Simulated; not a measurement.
# H12Si5: relaxing the atoms

The task, for H12Si5: one run (relaxing the atoms).

Method: DFT PBE0, Gaussian basis def2-svp.

## (1) Starting point

Bond lengths (14 of 16 bonds, heavy atoms first): Si1–Si2 2.230 Å, Si2–Si3 2.230 Å, Si2–Si4 2.230 Å, Si2–Si5 2.230 Å, Si1–H6 1.470 Å, Si1–H7 1.470 Å, Si1–H8 1.470 Å, Si3–H9 1.470 Å, Si3–H10 1.470 Å, Si3–H11 1.470 Å, Si4–H12 1.470 Å, Si4–H13 1.470 Å, Si4–H14 1.470 Å, Si5–H15 1.470 Å. Angles (14 of 30 angles, heavy atoms first): Si1–Si2–Si3 109.5°, Si1–Si2–Si4 109.5°, Si1–Si2–Si5 109.5°, Si3–Si2–Si4 109.5°, Si3–Si2–Si5 109.5°, Si4–Si2–Si5 109.5°, Si2–Si1–H6 109.2°, Si2–Si1–H7 109.2°, Si2–Si1–H8 109.2°, Si2–Si3–H9 109.2°, Si2–Si3–H10 109.2°, Si2–Si3–H11 109.2°, Si2–Si4–H12 109.2°, Si2–Si4–H13 109.2°.

Coordinates:

```xyz
17

Si   -0.4818   -0.8889   -1.9875
Si    0.0000    0.0000    0.0000
Si    0.0194    2.2237   -0.1653
Si   -1.5423   -0.6215    1.4858
Si    2.0047   -0.7133    0.6670
H    -1.8041   -0.4152   -2.4218
H    -0.4931   -2.3545   -1.8722
H     0.5381   -0.4758   -2.9625
H     0.3375    2.8038    1.1476
H    -1.3044    2.6878   -0.6052
H     1.0378    2.6272   -1.1459
H    -2.8613   -0.1485    1.0408
H    -1.5503   -2.0879    1.5904
H    -1.2193   -0.0326    2.7936
H     1.9857   -2.1794    0.7741
H     3.0169   -0.3007   -0.3162
H     2.3167   -0.1241    1.9773
```

## (2) Relaxing the atoms: H12Si5

input.yaml

```yaml
crystal:
  periodic: [false, false, false]
  atoms:
    - { symbol: Si, position_ang: [-0.481838, -0.888929, -1.987526] }
    - { symbol: Si, position_ang: [-2.0e-06, 2.0e-06, 1.0e-06] }
    - { symbol: Si, position_ang: [0.019408, 2.223722, -0.165302] }
    - { symbol: Si, position_ang: [-1.542303, -0.621481, 1.485835] }
    - { symbol: Si, position_ang: [2.004727, -0.713308, 0.666996] }
    - { symbol: H, position_ang: [-1.804095, -0.415166, -2.42177] }
    - { symbol: H, position_ang: [-0.493144, -2.354519, -1.872193] }
    - { symbol: H, position_ang: [0.538067, -0.47579, -2.96246] }
    - { symbol: H, position_ang: [0.337508, 2.803787, 1.147605] }
    - { symbol: H, position_ang: [-1.304395, 2.687816, -0.605237] }
    - { symbol: H, position_ang: [1.037763, 2.627173, -1.145896] }
    - { symbol: H, position_ang: [-2.861261, -0.148548, 1.040783] }
    - { symbol: H, position_ang: [-1.550315, -2.087902, 1.590368] }
    - { symbol: H, position_ang: [-1.219347, -0.03257, 2.793607] }
    - { symbol: H, position_ang: [1.985675, -2.179445, 0.774064] }
    - { symbol: H, position_ang: [3.016895, -0.300719, -0.316197] }
    - { symbol: H, position_ang: [2.316655, -0.124124, 1.97732] }
basis:
  gaussian: { orbitals: def2-svp }
hamiltonian:
  xc: pbe0
magnetization:
  spin_polarized: false
relax:
  f_tol: 0.02
  max_steps: 100
scf:
  lower_state_search: "off"
```

Started as:

```bash
$ dft run input.yaml --threads 2 --pin off --max-ram 8192MiB --backend cpu --events-out ev --progress --plain --runs-dir out
```

Log:

```text
The last accepted step is kept in <dir> (removed where the run ends without a failure and the disk answers)
Engine: dft, x86_64-unknown-linux-gnu
Functional definition: PBE0
  parameter a = 0.25
  parameter kappa = 0.804
  parameter beta = 0.06672455060314922
  exchange = (1 - a)*pbe_x(kappa = kappa, mu = beta*pi^2/3) + a*exact_x
  correlation = pbe_c(beta = beta)
these checks for a lower state are left out or cut short: stability, starts, cluster_reference, orbital_swaps, neighbouring_geometries, increment
1535 factors; integrals over basis functions are off by at most 6.4e-4 eV
mean field evaluation 1: about -39553.2834 eV, gradient 1.1e1 eV
mean field evaluation 2: about -39553.7592 eV, gradient 3.8e0 eV
mean field evaluation 4: about -39553.8114 eV, gradient 4.1e-1 eV
mean field evaluation 8: about -39553.8084 eV, gradient 5.7e-3 eV
mean field -39553.80836318 eV, -1453.5756468126 hartree, gradient 2.3e-6 eV, S^2 0.000000; 0 other end points of the search recorded, 0 dependent functions left out
the calculation of the forces begins
reference -39553.80839847 eV, -1453.5756481093 hartree; 41, 41 occupied and 109, 109 virtual orbitals, 1535 factors
relax step   1: F+E_penalty+E_count = -39553.80836318 eV  Δ(F+E_penalty+E_count) = +0.000e0 eV  max|allowed force component| = 8.143e-1 eV/Å  Δτ_max = 0.0000 Å  (12 SCF iters, accepted)
these checks for a lower state are left out or cut short: stability, starts, cluster_reference, orbital_swaps, neighbouring_geometries, increment
1535 factors; integrals over basis functions are off by at most 7.1e-4 eV
mean field evaluation 16: about -39554.2397 eV, gradient 8.1e-2 eV
mean field -39554.23010079 eV, -1453.5911453838 hartree, gradient 1.1e-6 eV, S^2 0.000000; 0 other end points of the search recorded, 0 dependent functions left out
the calculation of the forces begins
reference -39554.23013791 eV, -1453.5911467479 hartree; 41, 41 occupied and 109, 109 virtual orbitals, 1535 factors
relax step   2: F+E_penalty+E_count = -39554.23010079 eV  Δ(F+E_penalty+E_count) = -4.217e-1 eV  max|allowed force component| = 2.708e-1 eV/Å  Δτ_max = 0.1446 Å  (15 SCF iters, accepted)
these checks for a lower state are left out or cut short: stability, starts, cluster_reference, orbital_swaps, neighbouring_geometries, increment
1535 factors; integrals over basis functions are off by at most 7.3e-4 eV
mean field -39554.25141073 eV, -1453.5919285096 hartree, gradient 7.1e-7 eV, S^2 0.000000; 0 other end points of the search recorded, 0 dependent functions left out
the calculation of the forces begins
reference -39554.25144800 eV, -1453.5919298793 hartree; 41, 41 occupied and 109, 109 virtual orbitals, 1535 factors
relax step   3: F+E_penalty+E_count = -39554.25141073 eV  Δ(F+E_penalty+E_count) = -2.131e-2 eV  max|allowed force component| = 1.941e-2 eV/Å  Δτ_max = 0.0225 Å  (16 SCF iters, accepted)
Total energy: -39554.25144800 eV, -1453.5919298793 hartree
Atom 0 at    -0.507203    -0.935730    -2.092160 Å, force     0.001963     0.003621     0.008088 eV/Å
Atom 1 at    -0.000001     0.000002     0.000001 Å, force    -0.000003    -0.000000     0.000004 eV/Å
Atom 2 at     0.020432     2.340790    -0.174005 Å, force    -0.000077    -0.009054     0.000670 eV/Å
Atom 3 at    -1.623498    -0.654197     1.564056 Å, force     0.006280     0.002528    -0.006049 eV/Å
Atom 4 at     2.110266    -0.750862     0.702110 Å, force    -0.008161     0.002905    -0.002715 eV/Å
Atom 5 at    -1.851359    -0.464678    -2.551797 Å, force     0.015709    -0.011921    -0.005684 eV/Å
Atom 6 at    -0.523454    -2.429125    -1.995110 Å, force    -0.002697     0.015308    -0.013400 eV/Å
Atom 7 at     0.521098    -0.526086    -3.099483 Å, force    -0.017176    -0.011072     0.001906 eV/Å
Atom 8 at     0.342833     2.950479     1.154245 Å, force    -0.004350     0.005036    -0.019413 eV/Å
Atom 9 at    -1.320308     2.833011    -0.621268 Å, force     0.018701     0.006665     0.005197 eV/Å
Atom 10 at     1.052154     2.771585    -1.168931 Å, force    -0.014183     0.007521     0.012787 eV/Å
Atom 11 at    -2.974863    -0.181328     1.128030 Å, force     0.009376    -0.010324     0.015056 eV/Å
Atom 12 at    -1.646958    -2.145774     1.684724 Å, force    -0.009032     0.016904     0.007342 eV/Å
Atom 13 at    -1.311707    -0.063850     2.903529 Å, force    -0.013677    -0.011952    -0.009553 eV/Å
Atom 14 at     2.110913    -2.243063     0.817203 Å, force     0.012152     0.016356     0.002451 eV/Å
Atom 15 at     3.155476    -0.340027    -0.287164 Å, force    -0.002327    -0.010022     0.017758 eV/Å
Atom 16 at     2.446177    -0.161149     2.036020 Å, force     0.007503    -0.012500    -0.014444 eV/Å
Dipole moment:    -0.000001     0.000001     0.000001 e Å
Checks for a lower state left out: stability, starts, cluster_reference, orbital_swaps, neighbouring_geometries, increment
```

It took 14 s on 2 threads of Intel Xeon at 2.30GHz, shared host; peak memory 0.43 GiB.

The steps of the relaxation:

```
step  E - E(step 1) (eV)  largest force component (eV/Å)
   1              0.0000                          0.8143
   2             -0.4217                          0.2708
   3             -0.4430                          0.0194
```

Step 1 is the start.

Before: Bond lengths (14 of 16 bonds, heavy atoms first): Si1–Si2 2.230 Å, Si2–Si3 2.230 Å, Si2–Si4 2.230 Å, Si2–Si5 2.230 Å, Si1–H6 1.470 Å, Si1–H7 1.470 Å, Si1–H8 1.470 Å, Si3–H9 1.470 Å, Si3–H10 1.470 Å, Si3–H11 1.470 Å, Si4–H12 1.470 Å, Si4–H13 1.470 Å, Si4–H14 1.470 Å, Si5–H15 1.470 Å. Angles (14 of 30 angles, heavy atoms first): Si1–Si2–Si3 109.5°, Si1–Si2–Si4 109.5°, Si1–Si2–Si5 109.5°, Si3–Si2–Si4 109.5°, Si3–Si2–Si5 109.5°, Si4–Si2–Si5 109.5°, Si2–Si1–H6 109.2°, Si2–Si1–H7 109.2°, Si2–Si1–H8 109.2°, Si2–Si3–H9 109.2°, Si2–Si3–H10 109.2°, Si2–Si3–H11 109.2°, Si2–Si4–H12 109.2°, Si2–Si4–H13 109.2°.

After: Bond lengths (14 of 16 bonds, heavy atoms first): Si1–Si2 2.347 Å, Si2–Si3 2.347 Å, Si2–Si4 2.347 Å, Si2–Si5 2.347 Å, Si1–H6 1.497 Å, Si1–H7 1.497 Å, Si1–H8 1.497 Å, Si3–H9 1.497 Å, Si3–H10 1.497 Å, Si3–H11 1.497 Å, Si4–H12 1.497 Å, Si4–H13 1.497 Å, Si4–H14 1.497 Å, Si5–H15 1.497 Å. Angles (14 of 30 angles, heavy atoms first): Si1–Si2–Si3 109.5°, Si1–Si2–Si4 109.5°, Si1–Si2–Si5 109.5°, Si3–Si2–Si4 109.5°, Si3–Si2–Si5 109.5°, Si4–Si2–Si5 109.5°, Si2–Si1–H6 110.0°, Si2–Si1–H7 110.0°, Si2–Si1–H8 110.0°, Si2–Si3–H9 110.0°, Si2–Si3–H10 110.0°, Si2–Si3–H11 110.0°, Si2–Si4–H12 110.0°, Si2–Si4–H13 110.0°.

## (3) Summary of results

```
step  energy (eV)  charge  2S+1 typed  ⟨S²⟩  dipole (D)  time
   2   -39554.251       0           1  0.00        0.00  14 s
```

What this shows: The values hold for the settings typed; their convergence was not tested in this session.
